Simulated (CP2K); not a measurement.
# GFN2-xTB run of Si2H6O2 (SMILES O[SiH2][SiH2]O)

Aim: the vertical ionisation energy of Si2H6O2 at GFN2-xTB, from 2 runs. 

The calculation is run with CP2K 2026.2.

1 further run of the same task is left out (set aside as unsound or not needed).

## (1) The system as given

Si2H6O2: 10 atoms, total charge 0, spin state singlet. As SMILES, `O[SiH2][SiH2]O`. The coordinates come from a PBE0-D4/def2-TZVP relaxation. This is one conformer, not always the lowest.

Bond lengths: O1–Si2 1.656 Å, Si2–Si3 2.357 Å, Si3–O4 1.656 Å, O1–H5 0.958 Å, Si2–H6 1.487 Å, Si2–H7 1.494 Å, Si3–H8 1.493 Å, Si3–H9 1.487 Å, O4–H10 0.958 Å. Some angles: O1–Si2–Si3 112.1°, Si2–Si3–O4 112.1°, O1–Si2–H6 105.4°, O1–Si2–H7 111.3°, Si3–Si2–H6 110.5°, Si3–Si2–H7 109.5°, Si2–O1–H5 117.4°, Si2–Si3–H8 109.5°, Si2–Si3–H9 110.5°, O4–Si3–H8 111.3°.

## (2) The energy at GFN2-xTB

qs.inp reads:

```
&GLOBAL
    PROJECT_NAME qs
    RUN_TYPE ENERGY
    PRINT_LEVEL MEDIUM
&END GLOBAL
&FORCE_EVAL
    METHOD Quickstep
    &DFT
        &QS
            METHOD XTB
            EPS_DEFAULT 1.0E-10
            &XTB
                GFN_TYPE TBLITE
                &TBLITE
                    METHOD GFN2
                &END TBLITE
                CHECK_ATOMIC_CHARGES F
            &END XTB
        &END QS
        &POISSON
            PERIODIC NONE
            POISSON_SOLVER ANALYTIC
        &END POISSON
        &SCF
            SCF_GUESS ATOMIC
            EPS_SCF 1.0E-06
            MAX_SCF 150
            ADDED_MOS 4
            &DIAGONALIZATION
                ALGORITHM STANDARD
            &END DIAGONALIZATION
            &MIXING
                METHOD DIRECT_P_MIXING
                ALPHA 0.4
            &END MIXING
        &END SCF
        &PRINT
            &MOMENTS
                PERIODIC F
                REFERENCE COM
                MAX_MOMENT 1
            &END MOMENTS
            &MO ON
                ENERGIES T
                OCCUPATION_NUMBERS T
                NDIGITS 6
                &EACH
                    QS_SCF 0
                &END EACH
                ADD_LAST NUMERIC
            &END MO
            &HIRSHFELD OFF
            &END HIRSHFELD
        &END PRINT
    &END DFT
    &SUBSYS
        &CELL
            ABC 11 13.1 12.4
            PERIODIC NONE
        &END CELL
        &COORD
            SCALED T
            O    0.40857273   0.64366412   0.58250806
            Si   0.51199091   0.55193130   0.57691935
            Si   0.48809091   0.44814504   0.42309677
            O    0.59134545   0.35628244   0.41767742
            H    0.40948182   0.69387786   0.52636290
            H    0.49440909   0.49094656   0.67687097
            H    0.63780909   0.59473282   0.57906452
            H    0.36219091   0.40551908   0.42085484
            H    0.50591818   0.50905344   0.32312903
            H    0.59030000   0.30612214   0.47387903
        &END COORD
    &END SUBSYS
&END FORCE_EVAL
```

Run with:

```bash
$ OMP_NUM_THREADS=1 cp2k.psmp qs.inp > qs.out
```

Log:

```text
CP2K| version string:                                       CP2K version 2026.2
[...]
 GLOBAL| Method name                                                        CP2K
[...]
 GLOBAL| Run type                                                         ENERGY
[...]
                             - Atoms:                                         10
[...]
                             - Spherical basis functions:                     32
[...]
 Number of electrons:                                                         26
[...]
  *** SCF run converged in    14 steps ***
[...]
  Fermi energy:                                                -0.21885769931802
[...]
 TB_DIPOLE| Moment [Debye]         -0.00095828       0.00144777      -0.00054726
 TB_DIPOLE| Derivative [a.u.]       0.00000000       0.00000000       0.00000000
[...]
 ENERGY| Total FORCE_EVAL ( QS ) energy [hartree]            -14.733517468885946
[...]
```

Run time: 0.22 s. Hardware: 1 thread of Arm Neoverse V2, shared host.

## (3) The doublet cation

mol.inp reads:

```
&FORCE_EVAL
 METHOD QS
 &DFT
  CHARGE 1
  MULTIPLICITY 2
  LSD T
  &QS
   METHOD XTB
   EPS_DEFAULT 1.0E-10
   &XTB
    GFN_TYPE TBLITE
    &TBLITE
     METHOD GFN2
    &END TBLITE
    CHECK_ATOMIC_CHARGES F
   &END XTB
  &END QS
  &POISSON
   PERIODIC NONE
   POISSON_SOLVER ANALYTIC
  &END POISSON
  # SCF settings
  &SCF
   SCF_GUESS ATOMIC
   EPS_SCF 1.0E-06
   MAX_SCF 150
   ADDED_MOS 4
   &DIAGONALIZATION
    ALGORITHM STANDARD
   &END DIAGONALIZATION
   &MIXING
    METHOD DIRECT_P_MIXING
    ALPHA 0.4
   &END MIXING
   &SMEAR ON
    METHOD FERMI_DIRAC
    ELECTRONIC_TEMPERATURE [K] 300
    FIXED_MAGNETIC_MOMENT 1.0
   &END SMEAR
  &END SCF
  &PRINT
   &MOMENTS
    PERIODIC F
    REFERENCE COM
    MAX_MOMENT 1
   &END MOMENTS
   &MO ON
    ENERGIES T
    OCCUPATION_NUMBERS T
    NDIGITS 6
    &EACH
     QS_SCF 0
    &END EACH
    ADD_LAST NUMERIC
   &END MO
   &HIRSHFELD OFF
   &END HIRSHFELD
  &END PRINT
 &END DFT
 # structure
 &SUBSYS
  # box in angstrom
  &CELL
   ABC 11 13.1 12.4
   PERIODIC NONE
  &END CELL
  &COORD
   SCALED T
   O    0.40857273   0.64366412   0.58250806
   Si   0.51199091   0.55193130   0.57691935
   Si   0.48809091   0.44814504   0.42309677
   O    0.59134545   0.35628244   0.41767742
   H    0.40948182   0.69387786   0.52636290
   H    0.49440909   0.49094656   0.67687097
   H    0.63780909   0.59473282   0.57906452
   H    0.36219091   0.40551908   0.42085484
   H    0.50591818   0.50905344   0.32312903
   H    0.59030000   0.30612214   0.47387903
  &END COORD
 &END SUBSYS
&END FORCE_EVAL
&GLOBAL
 PROJECT_NAME mol
 RUN_TYPE ENERGY
 PRINT_LEVEL MEDIUM
&END GLOBAL
```

Run with:

```bash
$ OMP_NUM_THREADS=1 cp2k.psmp -i mol.inp -o mol.out
```

Log:

```text
CP2K| version string:                                       CP2K version 2026.2
[...]
 GLOBAL| Method name                                                        CP2K
[...]
 GLOBAL| Run type                                                         ENERGY
[...]
                             - Atoms:                                         10
[...]
                             - Spherical basis functions:                     32
[...]
 Number of electrons:                                                         13
[...]
  *** SCF run converged in    17 steps ***
[...]
  Fermi energy:                                                -0.51457682352293
[...]
 TB_DIPOLE| Moment [Debye]         -0.00011007       0.00277786      -0.00131273
 TB_DIPOLE| Derivative [a.u.]       0.00000000       0.00000000       0.00000000
[...]
 ENERGY| Total FORCE_EVAL ( QS ) energy [hartree]            -14.279431287265298
[...]
```

It took 0.24 s on 1 thread of Arm Neoverse V2, shared host.

## (4) What came out

At GFN2-xTB:

| quantity | value |
| --- | --- |
| singlet Si2H6O2: total energy | -14.73352 Eh |
| singlet Si2H6O2: dipole moment (from atomic charges alone) | 0.00 D |
| singlet Si2H6O2: HOMO energy | -9.55 eV |
| singlet Si2H6O2: LUMO energy | -5.06 eV |
| singlet Si2H6O2: HOMO–LUMO gap | 4.49 eV |
| singlet Si2H6O2: dispersion energy | -14.76 kJ/mol |
| doublet cation: total energy | -14.27943 Eh |
| doublet cation: HOMO energy (highest over α and β) | -15.41 eV |
| doublet cation: LUMO energy (lowest over α and β) | -15.17 eV |
| doublet cation: dispersion energy | -11.28 kJ/mol |
| vertical ionisation energy (to the doublet cation) | 12.356 eV |

Removing an electron at fixed nuclei costs 12.36 eV (285 kcal/mol). xTB total energies overstate such differences by several eV unless an empirical shift is taken off; none is applied here.
